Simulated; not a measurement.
# Li4SiN: one candidate of a structure search

Aim: relax a trial structure of Li4SiN and see where it ends.

Program: an electronic-structure code. Level of theory: DFT PBE, scalar-relativistic, plane waves, PAW. These are calculated values, not measurements.

## Step 1: The system as given

Symmetry: F-43m, No. 216, cubic system. Conventional cell: a = 6.885 Å, b = 6.885 Å, c = 6.885 Å, α = 90.00°, β = 90.00°, γ = 90.00°. Around Li (site symmetry 3m) lie 6 Li at 2.14 to 2.73 Å and 3 N at 2.83 Å and 3 Si at 2.89 Å. Around Si (site symmetry -43m) lie 12 Li at 2.89 Å. N (site symmetry -43m) is surrounded by 12 Li at 2.83 Å.

As a file:

```xyz
6
Lattice="0.0000 3.4426 3.4426 3.4426 0.0000 3.4426 3.4426 3.4426 0.0000" Properties=species:S:1:pos:R:3 pbc="T T T"
Li    4.1990    4.1990    4.1990
Li    2.6862    2.6862    4.1990
Li    2.6862    4.1990    2.6862
Li    4.1990    2.6862    2.6862
Si    0.0000    0.0000    0.0000
N     1.7213    1.7213    1.7213
```

The cell is invented: random cell by space group and Wyckoff sites (F-43m, No. 216). Lengths come from tabulated atomic sizes and are only a guess.

## Step 2: Probe: one point on a coarse mesh

Contents of input.yaml:

```yaml
crystal:
  lattice:
    - [0.0, 3.44260485, 3.44260485]
    - [3.44260485, 0.0, 3.44260485]
    - [3.44260485, 3.44260485, 0.0]
  atoms:
    - { symbol: Li, position: [0.60986282, 0.60986282, 0.60986282] }
    - { symbol: Li, position: [0.60986282, 0.60986282, 0.17041155] }
    - { symbol: Li, position: [0.60986282, 0.17041155, 0.60986282] }
    - { symbol: Li, position: [0.17041155, 0.60986282, 0.60986282] }
    - { symbol: Si, position: [0.0, 0.0, 0.0] }
    - { symbol: "N", position: [0.25, 0.25, 0.25] }
basis:
  ecutwfc: 420
kpoints:
  mp_grid: { grid: [4, 4, 4] }
hamiltonian:
  xc: pbe
scf:
  occupations: { method: gaussian, width: 0.1 }
  lower_state_search: "off"
output:
  forces: true
  stress: true
  eigenvalues: true
```

Command:

```console
$ dft run input.yaml --threads 1 --pin off --max-ram 2560MiB --backend cpu --events-out ev --progress --plain --runs-dir out
```

What it wrote, cut to the lines that bear on the results:

```text
[...]
SCF converged after 6 iterations
Free energy (F): -1833.257527 eV
[...]
E sigma→0 (E₀):  -1833.235547 eV
Entropy (-TS):   -0.043960 eV (-7.327 meV/atom)
Fermi energy:    3.870368 eV
[...]
--- Forces (eV/Å), atoms counted from 1 ---
  atom   1  Li     1.47485160     1.47485160     1.47485160
  atom   2  Li    -1.47485160    -1.47485160     1.47485160
  atom   3  Li    -1.47485160     1.47485160    -1.47485160
  atom   4  Li     1.47485160    -1.47485160    -1.47485160
  atom   5  Si    -0.00000000     0.00000000    -0.00000000
  atom   6  N      0.00000000    -0.00000000     0.00000000
[...]
--- Stress (GPa, compression-positive) ---
       -1.036043       0.000000      -0.000000
       -0.000000      -1.036043       0.000000
       -0.000000       0.000000      -1.036043
  P = ⅓ Tr σ = -1.0360 GPa (-10.360 kbar)
--- Band table (eV; the first three rows and the last of 8) ---
  k-point 0: bands = ["-43.0776", "-42.8530", "-42.8530", "-42.8530", "-8.7277", "-2.7611", "2.0743", "2.0743", "2.0743", "3.4566", "3.4566", "3.4566", "4.1296", "6.1781", "7.7836", "7.7836", "9.9992"]
[...]
```

Wall time 0.91 s (1 thread of Intel Xeon 6975P-C (Granite Rapids), shared host); peak memory 0.34 GiB.

From the probe: pressure -1.0 GPa, largest force 2.55 eV/Å, gap on this mesh none (metal). A guess like this is first relaxed loosely on the coarse mesh.

## Step 3: Spin check on a coarse mesh

Edit input.yaml of step 2 so:

```diff
@@ -11,3 +11,3 @@
     - { symbol: Si, position: [0.0, 0.0, 0.0] }
-    - { symbol: "N", position: [0.25, 0.25, 0.25] }
+    - { symbol: "N", position: [0.25, 0.25, 0.25], spin: 1.0 }
 basis:
@@ -25 +25,4 @@
   eigenvalues: true
+  populations: true
+magnetization:
+  spin_polarized: true
```

Command:

```console
$ dft run input.yaml --threads 1 --pin off --max-ram 2560MiB --backend cpu --events-out ev --progress --plain --runs-dir out
```

What it wrote, cut to the lines that bear on the results:

```text
[...]
SCF converged after 28 iterations
Magnetization: 1.2384 μB (11.1192 up, 9.8808 down)
Absolute magnetization: 1.2384 μB (∫|ρ↑−ρ↓|, with the PAW one-centre terms)
Spin contamination: 0.0135 ħ² per cell (⟨S²⟩ above its minimum at these occupations)
[...]
--- Löwdin populations: 6 sites ---
  site symbol       q [e]    m [muB]
     0     Li      2.4835     0.1008
     1     Li      2.4835     0.1008
     2     Li      2.4835     0.1008
     3     Li      2.4835     0.1008
     4     Si      4.6335     0.3517
     5      N      5.8487     0.1981
  spilling = 0.027809 (of n_electrons = 21.000000)
```

It took 3.7 s on 1 thread of Intel Xeon 6975P-C (Granite Rapids), shared host; peak memory 0.35 GiB.

By site:

```tsv
atom	moment in the atom's sphere (μB)	Löwdin electrons
Li1	0.07	2.48
Li2	0.07	2.48
Li3	0.07	2.48
Li4	0.07	2.48
Si5	0.17	4.63
N6	0.17	5.85
```

The Löwdin counts miss 0.58 of the 21 electrons, which the atomic orbitals do not span, so they are no charges.

The same cell is solved with trial moments on N. The largest site moment that stays is 0.17 μB and the cell's total 1.24 μB. The workflow keeps spin only above 0.25 μB on a site, so the next run goes without spin, although a moment survived, so a magnetic state may lie a little lower.

## Step 4: Rough relaxation on the coarse mesh

Edit input.yaml of step 3 so:

```diff
@@ -11,3 +11,3 @@
     - { symbol: Si, position: [0.0, 0.0, 0.0] }
-    - { symbol: "N", position: [0.25, 0.25, 0.25], spin: 1.0 }
+    - { symbol: "N", position: [0.25, 0.25, 0.25] }
 basis:
@@ -25,4 +25,6 @@
   eigenvalues: true
-  populations: true
-magnetization:
-  spin_polarized: true
+relax:
+  adjacent_minimum: "off"
+  f_tol: 0.04
+  max_steps: 70
+  cell: { stress_tol: 0.4 }
```

Command:

```console
$ dft run input.yaml --threads 1 --pin off --max-ram 2560MiB --backend cpu --events-out ev --progress --plain --runs-dir out
```

What it wrote:

```text
Warning: RAYON_NUM_THREADS=1 ignored (pool sized by the plan → 1); use --threads N
Engine: dft, x86_64-unknown-linux-gnu
Pseudopotentials: kind: paw
Pseudopotential: Li, paw, valence charge 3, recommended cutoff 420 eV (normal), Li.paw
Pseudopotential: Si, paw, valence charge 4, recommended cutoff 420 eV (normal), Si.paw
Pseudopotential: N, paw, valence charge 5, recommended cutoff 420 eV (normal), N.paw
Functional definition: PBE
  parameter kappa = 0.804
  parameter beta = 0.06672455060314922
  exchange = pbe_x(kappa = kappa, mu = beta*pi^2/3)
  correlation = pbe_c(beta = beta)
Crystal: 6 atoms, lattice volume = 81.600 Å³
Basis set: ecut = 420 eV, 1639 PW (Γ), exchange–correlation on 72×72×72 points (8 copies of the dense FFT grid, shifted against one another)
Bands: 17, of which v1, the nominal top of the filled ones, is band 11 counted from 1 (10 counted from 0)
Symmetry: 24 space group operations
Space group: F-43m (ITA 216), of the structure as read, at distance tolerance 4.3e-5 Å
k-points: 8 of 64 (time reversal used)
Non-local potential: Li, projectors of the file, l = 0: 3, l = 1: 2, l = 2: 1
Non-local potential: Si, projectors of the file, l = 0: 2, l = 1: 2, l = 2: 2
Non-local potential: N, projectors of the file, l = 0: 2, l = 1: 2, l = 2: 1
PAW form: soft (Blöchl's): semilocal exchange-correlation on the pseudo side does not see the compensation charge
PAW one-centre angular grid: Li, 110 points (default); XC on 64 Gauss nodes
PAW one-centre angular grid: Si, 110 points (default); XC on 64 Gauss nodes
PAW one-centre angular grid: N, 110 points (default); XC on 64 Gauss nodes
Initial density: superposition of atomic densities (neutral atoms: chi_scale 0, normalization atom), corrected by the library's trained network
Initial wavefunctions: pseudopotential atomic-orbital guess
Functional: x = pbe(κ = 0.804, μ = 0.2195149727645171), c = pbe(β = 0.06672455060314922)
SCF iter   1: F=—  HF=-1833.272521 eV  |F-HF|=—  |Δ(HF+E_count)|=         —  Δρ=7.79e-3  dr2=1.23e-1  ethr=1.77e-3  ⟨swp⟩=6.0  Hψ=738  notcnv=0
preconditioner: auto → Kerker (q_TF=auto, 2.176 Å⁻¹)  [metal: Δε(μ)=0.016 eV  Ē_g=7.310 eV  σ=0.100 eV  W_gap=0.09  n_scr=14 (ndim 8)  ℏωp=14.8 eV  f_vac=0.000  D(μ)=10.00/eV (n_scr^D=136)]
SCF iter   2: F=—  HF=-1833.260459 eV  |F-HF|=—  |Δ(HF+E_count)|=   1.21e-2  Δρ=3.33e-3  dr2=2.45e-2  ethr=5.85e-4  ⟨swp⟩=1.0  Hψ=200  notcnv=0
SCF iter   3: F=—  HF=-1833.257538 eV  |F-HF|=—  |Δ(HF+E_count)|=   2.92e-3  Δρ=6.09e-4  dr2=5.86e-4  ethr=1.17e-4  ⟨swp⟩=1.0  Hψ=127  notcnv=0
SCF iter   4: F=—  HF=-1833.257514 eV  |F-HF|=—  |Δ(HF+E_count)|=   2.35e-5  Δρ=1.30e-4  dr2=2.04e-5  ethr=2.79e-6  ⟨swp⟩=2.2  Hψ=162  notcnv=0
SCF iter   5: F=—  HF=-1833.257527 eV  |F-HF|=—  |Δ(HF+E_count)|=   1.27e-5  Δρ=2.86e-5  dr2=1.14e-6  ethr=9.69e-8  ⟨swp⟩=1.1  Hψ=130  notcnv=0
SCF iter   6: F=-1833.257527 eV  HF=-1833.257527 eV  |F-HF|=6.51e-10  |Δ(HF+E_count)|=   4.77e-8  Δρ=2.24e-6  dr2=3.00e-9  ethr=4.76e-10  ⟨swp⟩=7.2  Hψ=604  notcnv=0
SCF 1 converged in 6 iterations: F = -1833.257527 eV  dr2 = 3.00e-9
relax step   1: F+E_penalty+E_count = -1833.25752700 eV  Δ(F+E_penalty+E_count) = +0.000e0 eV  max|allowed force component| = 1.475e0 eV/Å  Δτ_max = 0.0000 Å  P = -1.036 GPa  Ω = 81.600 Å³  (6 SCF iters, dr2 threshold 1.00e-7 eV, accepted)
Crystal: 6 atoms, lattice volume = 70.478 Å³
Basis set: ecut = 420 eV, 1411 PW (Γ), exchange–correlation on 72×72×72 points (8 copies of the dense FFT grid, shifted against one another)
Initial density: handed on by an earlier stage of this run
Initial wavefunctions: those handed on with the density
SCF iter   1: F=—  HF=-1834.511874 eV  |F-HF|=—  |Δ(HF+E_count)|=         —  Δρ=3.01e-2  dr2=1.52e0  ethr=3.10e-3  ⟨swp⟩=4.8  Hψ=654  notcnv=0
preconditioner: auto → none  [insulator: Δε(μ)=0.188 eV  Ē_g=8.014 eV  σ=0.100 eV  W_gap=0.71  n_scr=14 (ndim 8)  ℏωp=15.9 eV  f_vac=0.000  D(μ)=5.07/eV (n_scr^D=58)  ε∞_Penn≈5.0]
SCF iter   2: F=—  HF=-1834.182943 eV  |F-HF|=—  |Δ(HF+E_count)|=   3.29e-1  Δρ=9.80e-3  dr2=1.14e-1  ethr=3.10e-3  ⟨swp⟩=2.0  Hψ=234  notcnv=0  defer=10
SCF iter   3: F=—  HF=-1834.170087 eV  |F-HF|=—  |Δ(HF+E_count)|=   1.29e-2  Δρ=3.12e-3  dr2=9.59e-3  ethr=5.42e-4  ⟨swp⟩=1.0  Hψ=126  notcnv=0  defer=10
SCF iter   4: F=—  HF=-1834.169934 eV  |F-HF|=—  |Δ(HF+E_count)|=   1.52e-4  Δρ=3.64e-4  dr2=3.38e-5  ethr=4.57e-5  ⟨swp⟩=1.8  Hψ=141  notcnv=0  defer=10
SCF iter   5: F=—  HF=-1834.170054 eV  |F-HF|=—  |Δ(HF+E_count)|=   1.20e-4  Δρ=5.35e-5  dr2=4.27e-6  ethr=1.61e-7  ⟨swp⟩=2.0  Hψ=187  notcnv=0  defer=10
SCF iter   6: F=-1834.170054 eV  HF=-1834.170054 eV  |F-HF|=9.68e-9  |Δ(HF+E_count)|=   4.29e-7  Δρ=9.97e-6  dr2=9.30e-8  ethr=2.86e-9  ⟨swp⟩=8.8  Hψ=666  notcnv=0
SCF 2 converged in 6 iterations: F = -1834.170054 eV  dr2 = 9.30e-8
relax step   2: F+E_penalty+E_count = -1834.17005376 eV  Δ(F+E_penalty+E_count) = -9.125e-1 eV  max|allowed force component| = 9.854e-2 eV/Å  Δτ_max = 0.1697 Å  P = +3.320 GPa  Ω = 70.478 Å³  energy of the carried Pulay correction = +8.401e-3 eV  (6 SCF iters, dr2 threshold 6.00e-7 eV, accepted)
Crystal: 6 atoms, lattice volume = 75.437 Å³
Basis set: ecut = 420 eV, 1459 PW (Γ), exchange–correlation on 72×72×72 points (8 copies of the dense FFT grid, shifted against one another)
iter 1 solved again at ethr=9.98e-4 eV; its pass at ethr=3.10e-3 eV (dr2=2.10e-1 eV) is discarded
SCF iter   1: F=—  HF=-1834.248704 eV  |F-HF|=—  |Δ(HF+E_count)|=         —  Δρ=1.14e-2  dr2=2.10e-1  ethr=9.98e-4  ⟨swp⟩=1.0  Hψ=799  notcnv=0
preconditioner: auto → Kerker (q_TF=auto, 2.205 Å⁻¹)  [metal: Δε(μ)=0.048 eV  Ē_g=7.843 eV  σ=0.100 eV  W_gap=0.27  n_scr=14 (ndim 8)  ℏωp=15.4 eV  f_vac=0.000  D(μ)=6.38/eV (n_scr^D=64)]
SCF iter   2: F=—  HF=-1834.227442 eV  |F-HF|=—  |Δ(HF+E_count)|=   2.13e-2  Δρ=4.80e-3  dr2=4.23e-2  ethr=9.98e-4  ⟨swp⟩=1.0  Hψ=136  notcnv=0
SCF iter   3: F=—  HF=-1834.222124 eV  |F-HF|=—  |Δ(HF+E_count)|=   5.32e-3  Δρ=7.21e-4  dr2=4.56e-4  ethr=2.01e-4  ⟨swp⟩=1.1  Hψ=138  notcnv=0
SCF iter   4: F=—  HF=-1834.222085 eV  |F-HF|=—  |Δ(HF+E_count)|=   3.85e-5  Δρ=1.38e-4  dr2=3.01e-5  ethr=2.17e-6  ⟨swp⟩=2.2  Hψ=185  notcnv=0
SCF iter   5: F=—  HF=-1834.222082 eV  |F-HF|=—  |Δ(HF+E_count)|=   3.40e-6  Δρ=3.58e-5  dr2=1.76e-6  ethr=1.44e-7  ⟨swp⟩=1.1  Hψ=143  notcnv=0
SCF iter   6: F=-1834.222082 eV  HF=-1834.222082 eV  |F-HF|=3.81e-9  |Δ(HF+E_count)|=   1.34e-7  Δρ=3.26e-6  dr2=1.03e-8  ethr=2.86e-9  ⟨swp⟩=5.6  Hψ=553  notcnv=0
SCF 3 converged in 6 iterations: F = -1834.222082 eV  dr2 = 1.03e-8
relax step   3: F+E_penalty+E_count = -1834.22208191 eV  Δ(F+E_penalty+E_count) = -5.203e-2 eV  max|allowed force component| = 9.501e-2 eV/Å  Δτ_max = 0.0027 Å  P = +0.336 GPa  Ω = 75.437 Å³  energy of the carried Pulay correction = +4.508e-3 eV  (6 SCF iters, dr2 threshold 6.00e-7 eV, accepted)
Crystal: 6 atoms, lattice volume = 76.131 Å³
iter 1 solved again at ethr=1.84e-5 eV; its pass at ethr=3.10e-3 eV (dr2=3.86e-3 eV) is discarded
SCF iter   1: F=—  HF=-1834.226944 eV  |F-HF|=—  |Δ(HF+E_count)|=         —  Δρ=1.56e-3  dr2=3.90e-3  ethr=1.84e-5  ⟨swp⟩=1.0  Hψ=702  notcnv=0
preconditioner: auto → Kerker (q_TF=auto, 2.201 Å⁻¹)  [metal: Δε(μ)=0.037 eV  Ē_g=7.773 eV  σ=0.100 eV  W_gap=0.20  n_scr=14 (ndim 8)  ℏωp=15.3 eV  f_vac=0.000  D(μ)=7.12/eV (n_scr^D=88)]
SCF iter   2: F=—  HF=-1834.226380 eV  |F-HF|=—  |Δ(HF+E_count)|=   5.63e-4  Δρ=7.63e-4  dr2=1.04e-3  ethr=1.84e-5  ⟨swp⟩=1.0  Hψ=136  notcnv=0
SCF iter   3: F=—  HF=-1834.226156 eV  |F-HF|=—  |Δ(HF+E_count)|=   2.24e-4  Δρ=1.05e-4  dr2=1.74e-5  ethr=4.94e-6  ⟨swp⟩=1.1  Hψ=142  notcnv=0
SCF iter   4: F=—  HF=-1834.226147 eV  |F-HF|=—  |Δ(HF+E_count)|=   9.54e-6  Δρ=1.61e-5  dr2=1.64e-7  ethr=8.31e-8  ⟨swp⟩=2.4  Hψ=176  notcnv=0
iter 5 did not close the SCF: its close was put off for the readings that it lacked (scf_convergence_deferred on its scf_iter line)
SCF iter   5: F=-1834.226147 eV  HF=-1834.226147 eV  |F-HF|=2.80e-9  |Δ(HF+E_count)|=   7.69e-8  Δρ=3.37e-6  dr2=7.48e-9  ethr=7.81e-10  ⟨swp⟩=2.0  Hψ=169  notcnv=0
SCF iter   6: F=-1834.226147 eV  HF=-1834.226147 eV  |F-HF|=1.32e-11  |Δ(HF+E_count)|=   3.59e-9  Δρ=4.77e-7  dr2=2.06e-10  ethr=3.56e-11  ⟨swp⟩=1.0  Hψ=365  notcnv=0
SCF 4 converged in 6 iterations: F = -1834.226147 eV  dr2 = 2.06e-10
relax step   4: F+E_penalty+E_count = -1834.22614663 eV  Δ(F+E_penalty+E_count) = -4.065e-3 eV  max|allowed force component| = 3.427e-3 eV/Å  Δτ_max = 0.0114 Å  P = +0.036 GPa  Ω = 76.131 Å³  energy of the carried Pulay correction = +3.982e-3 eV  (6 SCF iters, dr2 threshold 5.64e-7 eV, accepted)
Basis set: ecut = 420 eV, 1459 PW (Γ), exchange–correlation on 64×64×64 points (8 copies of the dense FFT grid, shifted against one another)
Initial wavefunctions: pseudopotential atomic-orbital guess (no wavefunctions were taken with the density)
iter 1 solved again at ethr=1.11e-6 eV; its pass at ethr=3.10e-3 eV (dr2=2.34e-4 eV) is discarded
SCF iter   1: F=—  HF=-1834.223260 eV  |F-HF|=—  |Δ(HF+E_count)|=         —  Δρ=1.56e-4  dr2=5.41e-6  ethr=1.11e-6  ⟨swp⟩=2.1  Hψ=978  notcnv=0
preconditioner: auto → Kerker (q_TF=auto, 2.201 Å⁻¹)  [metal: Δε(μ)=0.036 eV  Ē_g=7.765 eV  σ=0.100 eV  W_gap=0.20  n_scr=14 (ndim 8)  ℏωp=15.3 eV  f_vac=0.000  D(μ)=7.19/eV (n_scr^D=88)]
SCF iter   2: F=—  HF=-1834.223249 eV  |F-HF|=—  |Δ(HF+E_count)|=   1.10e-5  Δρ=7.61e-5  dr2=8.41e-7  ethr=2.58e-8  ⟨swp⟩=2.0  Hψ=161  notcnv=0
SCF iter   3: F=—  HF=-1834.223248 eV  |F-HF|=—  |Δ(HF+E_count)|=   6.72e-7  Δρ=8.58e-6  dr2=2.17e-8  ethr=4.00e-9  ⟨swp⟩=2.0  Hψ=186  notcnv=0
iter 4 did not close the SCF: its close was put off for the readings that it lacked (scf_convergence_deferred on its scf_iter line)
SCF iter   4: F=-1834.223248 eV  HF=-1834.223248 eV  |F-HF|=4.23e-11  |Δ(HF+E_count)|=   4.41e-8  Δρ=6.43e-7  dr2=1.79e-10  ethr=1.03e-10  ⟨swp⟩=2.0  Hψ=186  notcnv=0
iter 5 did not close the SCF: its close was put off for the readings that it lacked (scf_convergence_deferred on its scf_iter line)
SCF iter   5: F=-1834.223248 eV  HF=-1834.223248 eV  |F-HF|=5.91e-12  |Δ(HF+E_count)|=  1.16e-10  Δρ=1.84e-7  dr2=3.67e-11  ethr=1.00e-12  ⟨swp⟩=2.0  Hψ=212  notcnv=0
SCF iter   6: F=-1834.223248 eV  HF=-1834.223248 eV  |F-HF|=9.09e-13  |Δ(HF+E_count)|=  2.96e-12  Δρ=5.88e-8  dr2=3.65e-12  ethr=1.00e-12  ⟨swp⟩=1.0  Hψ=304  notcnv=0
SCF 5 converged in 6 iterations: F = -1834.223248 eV  dr2 = 3.65e-12
relax step   5: F+E_penalty+E_count = -1834.22324850 eV  Δ(F+E_penalty+E_count) = +2.898e-3 eV  max|allowed force component| = 3.429e-3 eV/Å  Δτ_max = 0.0000 Å  P = -0.030 GPa  Ω = 76.131 Å³  stress off target by 2.96e-2 GPa  SCF on the basis re-selected at this cell (its energy is not comparable with the rows above)  (6 SCF iters)
basis re-selected at this cell: Δ(F+E_penalty+E_count) = +2.898e-3 eV, ΔP = -0.065 GPa vs the last step (what re-selecting the basis moved, of the pressure what is left beyond the Pulay correction that the steps carried, after the strain that the cell walked since its last selection, with what the two solves' SCF thresholds leave and, on support functions, any second-order correction that the steps lacked; it is no measure of the basis error at this ecutwfc). The dense FFT grid was sized anew with the basis: this SCF ran on 32×32×32 points, the steps before it on 36×36×36, so part of this shift can come from that change (see relax.cell in the input reference). This SCF's stress stands 2.96e-2 GPa from its target on what of the cell is left free (relax.cell.stress_tol is 4.00e-1 GPa) and its largest allowed force component is 3.43e-3 eV/Å (relax.f_tol is 4.00e-2 eV/Å): within both
SCF converged after 6 iterations
Free energy (F): -1834.223248 eV
Harris-Foulkes:  -1834.223248 eV  (|F-HF|=9.09e-13)
Internal energy: -1834.187311 eV  (E = F + TS)
E sigma→0 (E₀):  -1834.205280 eV
Entropy (-TS):   -0.035938 eV (-5.990 meV/atom)
Fermi energy:    4.354521 eV
--- Per-component energies (eV) ---
  E_band       = -336.739865
  E_kinetic    = 247.834784
  E_local      = -665.246624  (includes V_loc(G=0)·N_el)
  E_nonlocal   = -59.823308
  E_hartree    = 192.076075
  E_xc         = -155.069386
  E_vxc        = -174.176781  (∫ρ·V_xc dr)
  E_paw        = -721.736485  (= ΣΔE_a)
  E_vpaw       = -69.480235  (= ΣTr[D̂ρ^β])
  E_aug_tail   = 0.000139  (compensation charges beyond the density's cutoff)
  E_ewald      = -672.222505
  E_smearing   = -0.035938  (= −TS)
  E_closure    = 0.000000  (closes the sum)
  Σ components = -1834.223248   (vs F -1834.223248, Δ=0.00e0)
--- Forces (eV/Å), atoms counted from 1 ---
  atom   1  Li     0.00342937     0.00342937     0.00342937
  atom   2  Li    -0.00342937    -0.00342937     0.00342937
  atom   3  Li    -0.00342937     0.00342937    -0.00342937
  atom   4  Li     0.00342937    -0.00342937    -0.00342937
  atom   5  Si    -0.00000000     0.00000000     0.00000000
  atom   6  N      0.00000000    -0.00000000    -0.00000000
  max |Σ_I F_I| component: 1.27e-16 eV/Å
--- Stress (GPa, compression-positive) ---
       -0.029637      -0.000000      -0.000000
       -0.000000      -0.029637      -0.000000
       -0.000000      -0.000000      -0.029637
  P = ⅓ Tr σ = -0.0296 GPa (-0.296 kbar)
--- Band table (eV; the first three rows and the last of 8) ---
  k-point 0: bands = ["-42.1776", "-42.0165", "-42.0165", "-42.0165", "-8.4275", "-2.2696", "2.4532", "2.4532", "2.4532", "3.8101", "3.8101", "3.8101", "4.8383", "6.8675", "8.3577", "8.3577", "10.7449"]
  k-point 1: bands = ["-42.1607", "-42.0335", "-42.0166", "-42.0166", "-8.3437", "-2.4965", "1.6387", "2.0773", "2.0773", "4.2139", "4.2139", "4.2431", "5.0446", "8.0016", "8.6657", "8.6657", "10.3535"]
  k-point 2: bands = ["-42.1373", "-42.0571", "-42.0166", "-42.0166", "-8.2534", "-2.7478", "1.2081", "1.8099", "1.8099", "4.3480", "4.5150", "4.5150", "5.5332", "8.0498", "9.0437", "9.0437", "10.7294"]
  k-point 7: bands = ["-42.0977", "-42.0965", "-42.0168", "-42.0168", "-8.1880", "-2.8577", "0.8287", "0.8643", "3.3270", "3.5424", "3.9711", "5.0602", "5.9996", "8.1983", "9.5048", "9.6854", "11.5804"]
--- Relaxed structure (4 steps of the walk, 4 accepted, 1 SCFs on fresh bases) ---
  F+E_penalty+E_count = -1834.22324850 eV   max|allowed force component| = 3.429e-3 eV/Å   (the final SCF, on the basis selected at the relaxed cell)
  cell:  # Å, volume = 76.1312 Å³
    - [4.7896497109218544e-33, 3.3639092869536027, 3.3639092869536027]
    - [3.3639092869536027, -1.7833802115134564e-33, 3.3639092869536027]
    - [3.3639092869536027, 3.3639092869536027, 2.2929174148030157e-33]
  atoms:
    - { symbol: Li, position: [0.6252843959534409, 0.6252843959534409, 0.6252843959534409] }
    - { symbol: Li, position: [0.6252843959534409, 0.6252843959534409, 0.12414681213967738] }
    - { symbol: Li, position: [0.6252843959534409, 0.12414681213967738, 0.6252843959534409] }
    - { symbol: Li, position: [0.12414681213967738, 0.6252843959534409, 0.6252843959534409] }
    - { symbol: Si, position: [-2.4686867634666193e-17, -2.0540202761294953e-17, -2.2618784140858264e-17] }
    - { symbol: N, position: [0.25, 0.25, 0.25] }
```

Run time: 4.2 s. Hardware: 1 thread of Intel Xeon 6975P-C (Granite Rapids), shared host; peak memory 0.38 GiB.

The steps of the relaxation:

| step | energy from step 1 (eV/cell) | largest force component (eV/Å) | pressure (GPa) | volume (Å³) |
| --- | --- | --- | --- | --- |
| 1 | 0.0000 | 1.4749 | -1.04 | 81.60 |
| 2 | -0.9125 | 0.0985 | 3.32 | 70.48 |
| 3 | -0.9646 | 0.0950 | 0.34 | 75.44 |
| 4 | -0.9686 | 0.0034 | 0.04 | 76.13 |
| 5 | -0.9657 | 0.0034 | -0.03 | 76.13 |

Step 1 is the start. Step 5 repeats the geometry before it on a plane-wave basis chosen anew for that cell, so its energy need not be comparable with the rows above.

Lengths and angles in the start's conventional setting:

|  | before | after | change |
| --- | --- | --- | --- |
| a (Å) | 6.885 | 6.728 | -2.3 % |
| b (Å) | 6.885 | 6.728 | -2.3 % |
| c (Å) | 6.885 | 6.728 | -2.3 % |
| volume (Å³/atom) | 13.60 | 12.69 | -6.7 % |
| shortest distance (Å) | 2.140 | 2.373 | +10.9 % |
| space group (0.01 Å) | F-43m | F-43m | same |

Forces and stress were held to the start's 24 operations: a distortion of lower symmetry was not tested.

(Part 1 of 2 ends here.)
